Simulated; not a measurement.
# Cs3Ba: one candidate structure

Aim: relax Cs3Ba from this start, TiAl3 (D0_22) type (I4/mmm, No. 139), and see where it ends.

Program: an electronic-structure code. Level of theory: DFT PBE, scalar-relativistic, plane waves, PAW. These are calculated values, not measurements.

**1. The system as given**

Symmetry: I4/mmm, No. 139, tetragonal system. The conventional cell has a = 5.389 Å, b = 5.389 Å, c = 12.037 Å, α = 90.00°, β = 90.00°, γ = 90.00°. Around Cs (site symmetry 4/mmm) lie 4 Ba at 3.81 Å and 8 Cs at 4.04 Å. Cs (site symmetry -4m2) has 8 Cs at 3.81 to 4.04 Å and 4 Ba at 4.04 Å as nearest neighbours. Around Ba (site symmetry 4/mmm) lie 12 Cs at 3.81 to 4.04 Å.

Structure file:

```cif
data_structure
_symmetry_space_group_name_H-M 'P 1'
_symmetry_Int_Tables_number 1
_cell_length_a 7.1234
_cell_length_b 7.1234
_cell_length_c 7.1234
_cell_angle_alpha 135.550
_cell_angle_beta 135.550
_cell_angle_gamma 64.676
_cell_volume 174.77
loop_
_atom_site_label
_atom_site_type_symbol
_atom_site_fract_x
_atom_site_fract_y
_atom_site_fract_z
_atom_site_occupancy
Cs1 Cs 0.50000 0.50000 0.00000 1
Cs2 Cs 0.25000 0.75000 0.50000 1
Cs3 Cs 0.75000 0.25000 0.50000 1
Ba1 Ba 0.00000 0.00000 0.00000 1
```

**2. Quick check of gap, pressure and forces**

Input file input.yaml:

```yaml
crystal:
  lattice:
    - [-2.6943699226, 2.6943699226, 6.0185925543]
    - [2.6943699226, -2.6943699226, 6.0185925543]
    - [2.6943699226, 2.6943699226, -6.0185925543]
  atoms:
    - { symbol: Cs, position: [0.5, 0.5, 0.0] }
    - { symbol: Cs, position: [0.25, 0.75, 0.5] }
    - { symbol: Cs, position: [0.75, 0.25, 0.5] }
    - { symbol: Ba, position: [0.0, 0.0, 0.0] }
basis:
  ecutwfc: 420
kpoints:
  mp_grid: { grid: [6, 6, 6] }
hamiltonian:
  xc: pbe
scf:
  occupations: { method: gaussian, width: 0.1 }
  lower_state_search: "off"
output:
  forces: true
  stress: true
  eigenvalues: true
```

Started as:

```sh
> dft run input.yaml --threads 1 --pin off --max-ram 2560MiB --backend cpu --events-out ev --progress --plain --runs-dir out
```

Standard output, cut to the lines that bear on the results:

```text
Warning: RAYON_NUM_THREADS=1 ignored (pool sized by the plan → 1); use --threads N
[...]
Pseudopotentials: kind: paw
Pseudopotential: Cs, paw, valence charge 9, recommended cutoff 420 eV (normal), Cs.paw
Pseudopotential: Ba, paw, valence charge 10, recommended cutoff 420 eV (normal), Ba.paw
Functional definition: PBE
[...]
Crystal: 4 atoms, lattice volume = 174.771 Å³
Basis set: ecut = 420 eV, 3381 PW (Γ), exchange–correlation on 96×96×96 points (8 copies of the dense FFT grid, shifted against one another)
Bands: 23, of which v1, the nominal top of the filled ones, is band 19 counted from 1 (18 counted from 0)
Symmetry: 16 space group operations
Space group: I4/mmm (ITA 139), of the structure as read, at distance tolerance 5.6e-5 Å
[...]
SCF converged after 7 iterations
Free energy (F): -22958.500529 eV
[...]
E sigma→0 (E₀):  -22958.481348 eV
Entropy (-TS):   -0.038362 eV (-9.590 meV/atom)
Fermi energy:    8.931158 eV
[...]
--- Forces (eV/Å), atoms counted from 1 ---
  atom   1  Cs     0.00000000     0.00000000     0.00000000
  atom   2  Cs     0.00000000     0.00000000     0.00000000
  atom   3  Cs     0.00000000     0.00000000     0.00000000
  atom   4  Ba     0.00000000     0.00000000    -0.00000000
[...]
--- Stress (GPa, compression-positive) ---
        6.252462      -0.000000       0.000000
       -0.000000       6.252462       0.000000
        0.000000      -0.000000       6.309495
  P = ⅓ Tr σ = 6.2715 GPa (62.715 kbar)
--- Band table (eV; the first three rows and the last of 30) ---
[... band rows left out ...]
[...]
```

Wall time 17 s (1 thread of Arm Neoverse N1, shared host); peak memory 0.47 GiB.

The probe gives pressure 6.3 GPa, largest force 0.00 eV/Å, gap on this mesh none (metal). With stress or forces this large, a rough relaxation on a coarse mesh goes ahead of the careful one.

**3. A loose first relaxation**

Edit input.yaml of step 2 so:

```diff
@@ -13,3 +13,3 @@
 kpoints:
-  mp_grid: { grid: [6, 6, 6] }
+  mp_grid: { grid: [4, 4, 4] }
 hamiltonian:
@@ -23 +23,6 @@
   eigenvalues: true
+relax:
+  adjacent_minimum: "off"
+  f_tol: 0.04
+  max_steps: 70
+  cell: { stress_tol: 0.4 }
```

Started as:

```sh
> dft run input.yaml --threads 1 --pin off --max-ram 2560MiB --backend cpu --events-out ev --progress --plain --runs-dir out
```

Standard output:

```text
Warning: RAYON_NUM_THREADS=1 ignored (pool sized by the plan → 1); use --threads N
Engine: dft, aarch64-unknown-linux-gnu
[... 4 set-up lines as earlier in the session ...]
  parameter kappa = 0.804
  parameter beta = 0.06672455060314922
  exchange = pbe_x(kappa = kappa, mu = beta*pi^2/3)
  correlation = pbe_c(beta = beta)
Crystal: 4 atoms, lattice volume = 174.771 Å³
Basis set: ecut = 420 eV, 3381 PW (Γ), exchange–correlation on 96×96×96 points (8 copies of the dense FFT grid, shifted against one another)
Bands: 23, of which v1, the nominal top of the filled ones, is band 19 counted from 1 (18 counted from 0)
[... 2 set-up lines as earlier in the session ...]
k-points: 13 of 64
Non-local potential: Cs, projectors of the file, l = 0: 3, l = 1: 2, l = 2: 2, l = 3: 2
Non-local potential: Ba, projectors of the file, l = 0: 3, l = 1: 2, l = 2: 2, l = 3: 2
PAW form: soft (Blöchl's): semilocal exchange-correlation on the pseudo side does not see the compensation charge
PAW one-centre angular grid: Cs, 194 points (default); XC on 64 Gauss nodes
PAW one-centre angular grid: Ba, 194 points (default); XC on 64 Gauss nodes
Initial density: superposition of atomic densities (neutral atoms: chi_scale 0, normalization atom), corrected by the library's trained network
Initial wavefunctions: pseudopotential atomic-orbital guess
Functional: x = pbe(κ = 0.804, μ = 0.2195149727645171), c = pbe(β = 0.06672455060314922)
SCF iter   1: F=—  HF=-22958.466973 eV  |F-HF|=—  |Δ(HF+E_count)|=         —  Δρ=1.83e-3  dr2=1.92e-2  ethr=1.77e-3  ⟨swp⟩=11.0  Hψ=3809  notcnv=0
automatic band count: the SCF goes on with 27 bands, as 23 were too few: the levels above may hold too much charge
preconditioner: auto → Kerker (q_TF=auto, 2.106 Å⁻¹)  [metal: Δε(μ)=0.054 eV  Ē_g=10.855 eV  σ=0.100 eV  W_gap=0.28  n_scr=32 (ndim 8)  ℏωp=15.1 eV  f_vac=0.000  D(μ)=8.58/eV (n_scr^D=76)]
SCF iter   2: F=—  HF=-22958.465990 eV  |F-HF|=—  |Δ(HF+E_count)|=   9.82e-4  Δρ=1.22e-3  dr2=8.30e-3  ethr=5.19e-5  ⟨swp⟩=1.2  Hψ=459  notcnv=0
SCF iter   3: F=—  HF=-22958.465440 eV  |F-HF|=—  |Δ(HF+E_count)|=   5.50e-4  Δρ=2.71e-4  dr2=2.26e-4  ethr=2.24e-5  ⟨swp⟩=2.2  Hψ=530  notcnv=0
SCF iter   4: F=—  HF=-22958.465450 eV  |F-HF|=—  |Δ(HF+E_count)|=   1.05e-5  Δρ=8.88e-5  dr2=2.98e-5  ethr=6.11e-7  ⟨swp⟩=2.3  Hψ=563  notcnv=0
SCF iter   5: F=—  HF=-22958.465479 eV  |F-HF|=—  |Δ(HF+E_count)|=   2.86e-5  Δρ=2.76e-5  dr2=1.90e-6  ethr=8.06e-8  ⟨swp⟩=2.9  Hψ=576  notcnv=0
SCF iter   6: F=-22958.465479 eV  HF=-22958.465479 eV  |F-HF|=7.07e-9  |Δ(HF+E_count)|=   7.65e-8  Δρ=5.40e-6  dr2=8.89e-8  ethr=2.70e-10  ⟨swp⟩=8.8  Hψ=2092  notcnv=0
SCF 1 converged in 6 iterations: F = -22958.465479 eV  dr2 = 8.89e-8
relax step   1: F+E_penalty+E_count = -22958.46547882 eV  Δ(F+E_penalty+E_count) = +0.000e0 eV  max|allowed force component| = 2.168e-19 eV/Å  Δτ_max = 0.0000 Å  P = +6.247 GPa  Ω = 174.771 Å³  (6 SCF iters, dr2 threshold 1.00e-7 eV, accepted)
Crystal: 4 atoms, lattice volume = 200.158 Å³
Basis set: ecut = 420 eV, 3877 PW (Γ), exchange–correlation on 96×96×96 points (8 copies of the dense FFT grid, shifted against one another)
Bands: 27, of which v1, the nominal top of the filled ones, is band 19 counted from 1 (18 counted from 0)
Initial density: handed on by an earlier stage of this run
Initial wavefunctions: those handed on with the density
iter 1 solved again at ethr=4.03e-4 eV; its pass at ethr=3.10e-3 eV (dr2=1.49e-1 eV) is discarded
SCF iter   1: F=—  HF=-22959.380276 eV  |F-HF|=—  |Δ(HF+E_count)|=         —  Δρ=4.41e-3  dr2=1.51e-1  ethr=4.03e-4  ⟨swp⟩=1.3  Hψ=2402  notcnv=0
preconditioner: auto → Kerker (q_TF=auto, 2.059 Å⁻¹)  [metal: Δε(μ)=0.009 eV  Ē_g=9.644 eV  σ=0.100 eV  W_gap=0.05  n_scr=32 (ndim 8)  ℏωp=12.6 eV  f_vac=0.000  D(μ)=10.13/eV (n_scr^D=102)]
SCF iter   2: F=—  HF=-22959.353829 eV  |F-HF|=—  |Δ(HF+E_count)|=   2.64e-2  Δρ=2.73e-3  dr2=6.31e-2  ethr=4.03e-4  ⟨swp⟩=1.2  Hψ=353  notcnv=0
SCF iter   3: F=—  HF=-22959.334326 eV  |F-HF|=—  |Δ(HF+E_count)|=   1.95e-2  Δρ=6.52e-4  dr2=1.68e-3  ethr=1.70e-4  ⟨swp⟩=2.9  Hψ=617  notcnv=0
SCF iter   4: F=—  HF=-22959.334271 eV  |F-HF|=—  |Δ(HF+E_count)|=   5.45e-5  Δρ=1.37e-4  dr2=8.49e-5  ethr=4.54e-6  ⟨swp⟩=2.2  Hψ=575  notcnv=0
SCF iter   5: F=—  HF=-22959.334316 eV  |F-HF|=—  |Δ(HF+E_count)|=   4.48e-5  Δρ=4.90e-5  dr2=1.06e-5  ethr=2.30e-7  ⟨swp⟩=2.1  Hψ=575  notcnv=0
SCF iter   6: F=—  HF=-22959.334319 eV  |F-HF|=—  |Δ(HF+E_count)|=   2.90e-6  Δρ=1.36e-5  dr2=9.19e-7  ethr=2.88e-8  ⟨swp⟩=2.1  Hψ=452  notcnv=0
SCF iter   7: F=-22959.334319 eV  HF=-22959.334319 eV  |F-HF|=9.49e-9  |Δ(HF+E_count)|=   1.54e-7  Δρ=3.00e-6  dr2=3.20e-8  ethr=1.08e-9  ⟨swp⟩=8.5  Hψ=2027  notcnv=0
SCF 2 converged in 7 iterations: F = -22959.334319 eV  dr2 = 3.20e-8
relax step   2: F+E_penalty+E_count = -22959.33431935 eV  Δ(F+E_penalty+E_count) = -8.688e-1 eV  max|allowed force component| = 8.132e-20 eV/Å  Δτ_max = 0.0000 Å  P = +4.752 GPa  Ω = 200.158 Å³  energy of the carried Pulay correction = -1.587e-4 eV  (7 SCF iters, dr2 threshold 4.00e-7 eV, accepted)
Crystal: 4 atoms, lattice volume = 227.965 Å³
Basis set: ecut = 420 eV, 4405 PW (Γ), exchange–correlation on 96×96×96 points (8 copies of the dense FFT grid, shifted against one another)
iter 1 solved again at ethr=3.23e-4 eV; its pass at ethr=3.10e-3 eV (dr2=1.20e-1 eV) is discarded
SCF iter   1: F=—  HF=-22960.060583 eV  |F-HF|=—  |Δ(HF+E_count)|=         —  Δρ=3.33e-3  dr2=1.21e-1  ethr=3.23e-4  ⟨swp⟩=1.9  Hψ=2497  notcnv=0
preconditioner: auto → Kerker (q_TF=auto, 2.015 Å⁻¹)  [metal: Δε(μ)=0.014 eV  Ē_g=9.631 eV  σ=0.100 eV  W_gap=0.08  n_scr=32 (ndim 8)  ℏωp=11.8 eV  f_vac=0.000  D(μ)=9.13/eV (n_scr^D=76)]
SCF iter   2: F=—  HF=-22960.041285 eV  |F-HF|=—  |Δ(HF+E_count)|=   1.93e-2  Δρ=2.18e-3  dr2=5.63e-2  ethr=3.23e-4  ⟨swp⟩=1.5  Hψ=378  notcnv=0
SCF iter   3: F=—  HF=-22960.025847 eV  |F-HF|=—  |Δ(HF+E_count)|=   1.54e-2  Δρ=6.02e-4  dr2=1.12e-3  ethr=1.52e-4  ⟨swp⟩=2.3  Hψ=553  notcnv=0
SCF iter   4: F=—  HF=-22960.026016 eV  |F-HF|=—  |Δ(HF+E_count)|=   1.70e-4  Δρ=1.64e-4  dr2=2.09e-4  ethr=3.02e-6  ⟨swp⟩=2.6  Hψ=669  notcnv=0
SCF iter   5: F=—  HF=-22960.026001 eV  |F-HF|=—  |Δ(HF+E_count)|=   1.50e-5  Δρ=5.35e-5  dr2=1.48e-5  ethr=5.65e-7  ⟨swp⟩=2.5  Hψ=565  notcnv=0
SCF iter   6: F=—  HF=-22960.026003 eV  |F-HF|=—  |Δ(HF+E_count)|=   1.63e-6  Δρ=1.28e-5  dr2=9.28e-7  ethr=3.99e-8  ⟨swp⟩=2.1  Hψ=551  notcnv=0
SCF iter   7: F=-22960.026003 eV  HF=-22960.026003 eV  |F-HF|=3.92e-9  |Δ(HF+E_count)|=   1.89e-7  Δρ=3.88e-6  dr2=5.94e-8  ethr=1.08e-9  ⟨swp⟩=9.7  Hψ=2219  notcnv=0
SCF 3 converged in 7 iterations: F = -22960.026003 eV  dr2 = 5.94e-8
relax step   3: F+E_penalty+E_count = -22960.02600285 eV  Δ(F+E_penalty+E_count) = -6.917e-1 eV  max|allowed force component| = 7.589e-19 eV/Å  Δτ_max = 0.0000 Å  P = +3.219 GPa  Ω = 227.965 Å³  energy of the carried Pulay correction = -3.098e-4 eV  (7 SCF iters, dr2 threshold 4.00e-7 eV, accepted)
[... 12 lines left out ...]
relax step   4: F+E_penalty+E_count = -22960.52177453 eV  Δ(F+E_penalty+E_count) = -4.958e-1 eV  max|allowed force component| = 3.253e-19 eV/Å  Δτ_max = 0.0000 Å  P = +2.030 GPa  Ω = 258.705 Å³  energy of the carried Pulay correction = -4.547e-4 eV  (7 SCF iters, dr2 threshold 4.00e-7 eV, accepted)
[... 12 lines left out ...]
relax step   5: F+E_penalty+E_count = -22960.85257057 eV  Δ(F+E_penalty+E_count) = -3.308e-1 eV  max|allowed force component| = 1.572e-18 eV/Å  Δτ_max = 0.0000 Å  P = +1.137 GPa  Ω = 292.641 Å³  energy of the carried Pulay correction = -5.933e-4 eV  (7 SCF iters, dr2 threshold 4.00e-7 eV, accepted)
[... 12 lines left out ...]
relax step   6: F+E_penalty+E_count = -22961.02434816 eV  Δ(F+E_penalty+E_count) = -1.718e-1 eV  max|allowed force component| = 6.505e-19 eV/Å  Δτ_max = 0.0000 Å  P = +0.365 GPa  Ω = 330.087 Å³  energy of the carried Pulay correction = -7.255e-4 eV  (7 SCF iters, dr2 threshold 4.00e-7 eV, accepted)
[... 13 lines left out ...]
relax step   7: F+E_penalty+E_count = -22961.04841336 eV  Δ(F+E_penalty+E_count) = -2.407e-2 eV  max|allowed force component| = 1.735e-18 eV/Å  Δτ_max = 0.0000 Å  P = +0.009 GPa  Ω = 351.294 Å³  energy of the carried Pulay correction = -7.924e-4 eV  (8 SCF iters, accepted)
Basis set: ecut = 420 eV, 6853 PW (Γ), exchange–correlation on 120×120×120 points (8 copies of the dense FFT grid, shifted against one another)
Initial wavefunctions: pseudopotential atomic-orbital guess (no wavefunctions were taken with the density)
iter 1 solved again at ethr=2.52e-6 eV; its pass at ethr=3.10e-3 eV (dr2=9.33e-4 eV) is discarded
SCF iter   1: F=—  HF=-22961.172102 eV  |F-HF|=—  |Δ(HF+E_count)|=         —  Δρ=1.18e-3  dr2=8.37e-4  ethr=2.52e-6  ⟨swp⟩=3.2  Hψ=3163  notcnv=0
preconditioner: auto → Kerker (q_TF=auto, 1.875 Å⁻¹)  [metal: Δε(μ)=0.020 eV  Ē_g=1.600 eV  σ=0.100 eV  W_gap=0.11  n_scr=36 (ndim 8)  ℏωp=4.4 eV  f_vac=0.000  D(μ)=8.91/eV (n_scr^D=68)]
SCF iter   2: F=—  HF=-22961.173246 eV  |F-HF|=—  |Δ(HF+E_count)|=   1.14e-3  Δρ=6.29e-4  dr2=2.36e-4  ethr=2.26e-6  ⟨swp⟩=2.0  Hψ=558  notcnv=0
SCF iter   3: F=—  HF=-22961.173729 eV  |F-HF|=—  |Δ(HF+E_count)|=   4.83e-4  Δρ=1.33e-5  dr2=3.91e-7  ethr=6.38e-7  ⟨swp⟩=2.0  Hψ=596  notcnv=0
SCF iter   4: F=—  HF=-22961.173772 eV  |F-HF|=—  |Δ(HF+E_count)|=   4.30e-5  Δρ=3.04e-6  dr2=6.05e-8  ethr=1.06e-9  ⟨swp⟩=2.7  Hψ=605  notcnv=0
SCF iter   5: F=—  HF=-22961.173772 eV  |F-HF|=—  |Δ(HF+E_count)|=   1.47e-8  Δρ=8.10e-7  dr2=6.40e-9  ethr=1.63e-10  ⟨swp⟩=2.6  Hψ=508  notcnv=0
SCF iter   6: F=-22961.173772 eV  HF=-22961.173772 eV  |F-HF|=1.64e-10  |Δ(HF+E_count)|=   1.04e-9  Δρ=3.33e-7  dr2=1.28e-9  ethr=6.92e-12  ⟨swp⟩=7.1  Hψ=1531  notcnv=0
SCF 8 converged in 6 iterations: F = -22961.173772 eV  dr2 = 1.28e-9
relax step   8: F+E_penalty+E_count = -22961.17377248 eV  Δ(F+E_penalty+E_count) = -1.254e-1 eV  max|allowed force component| = 2.385e-18 eV/Å  Δτ_max = 0.0000 Å  P = +0.374 GPa  Ω = 351.294 Å³  stress off target by 3.95e-1 GPa  SCF on the basis re-selected at this cell (its energy is not comparable with the rows above)  (6 SCF iters)
basis re-selected at this cell: Δ(F+E_penalty+E_count) = -1.254e-1 eV, ΔP = +0.365 GPa vs the last step (what re-selecting the basis moved, of the pressure what is left beyond the Pulay correction that the steps carried, after the strain that the cell walked since its last selection, with what the two solves' SCF thresholds leave and, on support functions, any second-order correction that the steps lacked; it is no measure of the basis error at this ecutwfc). The dense FFT grid was sized anew with the basis: this SCF ran on 60×60×60 points, the steps before it on 48×48×48, so part of this shift can come from that change (see relax.cell in the input reference). This SCF's stress stands 3.95e-1 GPa from its target on what of the cell is left free (relax.cell.stress_tol is 4.00e-1 GPa) and its largest allowed force component is 2.39e-18 eV/Å (relax.f_tol is 4.00e-2 eV/Å): within both
SCF converged after 6 iterations
Free energy (F): -22961.173772 eV
Harris-Foulkes:  -22961.173772 eV  (|F-HF|=1.64e-10)
Internal energy: -22961.129339 eV  (E = F + TS)
E sigma→0 (E₀):  -22961.151556 eV
Entropy (-TS):   -0.044434 eV (-11.108 meV/atom)
Fermi energy:    3.515023 eV
--- Per-component energies (eV) ---
  E_band       = -349.539142
  E_kinetic    = 588.747001
  E_local      = -1487.208816  (includes V_loc(G=0)·N_el)
  E_nonlocal   = 147.910100
  E_hartree    = 503.265251
  E_xc         = -685.155655
  E_vxc        = -507.224350  (∫ρ·V_xc dr)
  E_paw        = -20426.146985  (= ΣΔE_a)
  E_vpaw       = -98.293381  (= ΣTr[D̂ρ^β])
  E_aug_tail   = -0.000006  (compensation charges beyond the density's cutoff)
  E_ewald      = -1602.540229
  E_smearing   = -0.044434  (= −TS)
  E_closure    = 0.000000  (closes the sum)
  Σ components = -22961.173772   (vs F -22961.173772, Δ=0.00e0)
--- Forces (eV/Å), atoms counted from 1 ---
  atom   1  Cs     0.00000000    -0.00000000     0.00000000
  atom   2  Cs    -0.00000000    -0.00000000    -0.00000000
  atom   3  Cs     0.00000000     0.00000000     0.00000000
  atom   4  Ba    -0.00000000     0.00000000     0.00000000
  max |Σ_I F_I| component: 8.67e-19 eV/Å
--- Stress (GPa, compression-positive) ---
        0.394774      -0.000000      -0.000000
       -0.000000       0.394774      -0.000000
       -0.000000       0.000000       0.332160
  P = ⅓ Tr σ = 0.3739 GPa (3.739 kbar)
--- Band table (eV; the first three rows and the last of 13) ---
  k-point 0: bands = ["-26.4405", "-19.9686", "-19.9462", "-19.9028", "-11.5679", "-11.5660", "-11.5660", "-6.9051", "-6.9051", "-6.8848", "-6.7481", "-6.7481", "-6.7432", "-6.6824", "-6.6824", "-6.6742", "1.4301", "3.3131", "3.6751", "4.0671", "4.0897", "4.3388", "4.3388", "4.8080", "4.8080", "4.9738", "5.1696"]
  k-point 1: bands = ["-26.4405", "-19.9628", "-19.9515", "-19.9032", "-11.5677", "-11.5670", "-11.5663", "-6.9434", "-6.8333", "-6.8278", "-6.8045", "-6.7957", "-6.7305", "-6.7038", "-6.6904", "-6.6698", "1.9830", "3.6832", "3.7468", "3.8158", "3.9703", "4.2215", "4.2602", "4.3679", "4.9977", "5.0373", "5.4195"]
  k-point 2: bands = ["-26.4405", "-19.9568", "-19.9568", "-19.9037", "-11.5679", "-11.5677", "-11.5675", "-6.9679", "-6.9386", "-6.8344", "-6.7688", "-6.7344", "-6.7330", "-6.6814", "-6.6813", "-6.6664", "2.8794", "3.2796", "3.3814", "3.4436", "4.1889", "4.3749", "4.4107", "4.4311", "4.9085", "5.0111", "5.1154"]
  k-point 12: bands = ["-26.4405", "-19.9676", "-19.9462", "-19.9038", "-11.5674", "-11.5661", "-11.5661", "-6.9181", "-6.9181", "-6.8012", "-6.7678", "-6.7407", "-6.7133", "-6.7133", "-6.7028", "-6.7028", "2.1476", "2.5312", "3.3390", "3.4985", "3.9862", "3.9862", "4.2639", "4.9563", "5.2082", "5.4561", "5.4561"]
--- Relaxed structure (7 steps of the walk, 7 accepted, 1 SCFs on fresh bases) ---
  F+E_penalty+E_count = -22961.17377248 eV   max|allowed force component| = 2.385e-18 eV/Å   (the final SCF, on the basis selected at the relaxed cell)
  cell:  # Å, volume = 351.2939 Å³
    - [-3.4195834651510393, 3.4195834651510393, 7.5104197997576225]
    - [3.4195834651510393, -3.4195834651510393, 7.5104197997576225]
    - [3.4195834651510393, 3.4195834651510393, -7.5104197997576225]
  atoms:
    - { symbol: Cs, position: [0.5, 0.5, 2.260505843234249e-35] }
    - { symbol: Cs, position: [0.25, 0.75, 0.49999999999999994] }
    - { symbol: Cs, position: [0.75, 0.25, 0.49999999999999994] }
    - { symbol: Ba, position: [3.0407334484482404e-35, 5.177295937985455e-35, 1.678252438945792e-35] }
```

Wall time 96 s (1 thread of Arm Neoverse N1, shared host); peak memory 0.59 GiB.

The steps of the relaxation:

```
step  energy from step 1 (eV/cell)  largest force component (eV/Å)  pressure (GPa)  volume (Å³)
   1                        0.0000                          0.0000            6.25       174.77
   2                       -0.8688                          0.0000            4.75       200.16
   3                       -1.5605                          0.0000            3.22       227.97
   4                       -2.0563                          0.0000            2.03       258.70
   5                       -2.3871                          0.0000            1.14       292.64
   6                       -2.5589                          0.0000            0.36       330.09
   7                       -2.5829                          0.0000            0.01       351.29
   8                       -2.7083                          0.0000            0.37       351.29
```

Step 1 is the start. Step 8 repeats the geometry before it on a plane-wave basis chosen anew for that cell, so its energy need not be comparable with the rows above.

Lengths and angles in the start's conventional setting:

|  | before | after | change |
| --- | --- | --- | --- |
| a (Å) | 5.389 | 6.839 | +26.9 % |
| b (Å) | 5.389 | 6.839 | +26.9 % |
| c (Å) | 12.037 | 15.021 | +24.8 % |
| volume (Å³/atom) | 43.69 | 87.82 | +101.0 % |
| shortest distance (Å) | 3.810 | 4.836 | +26.9 % |
| space group (0.01 Å) | I4/mmm | I4/mmm | same |

Forces and stress were held to the start's 16 operations: a distortion of lower symmetry was not tested.

(Part 1 of 2 ends here.)
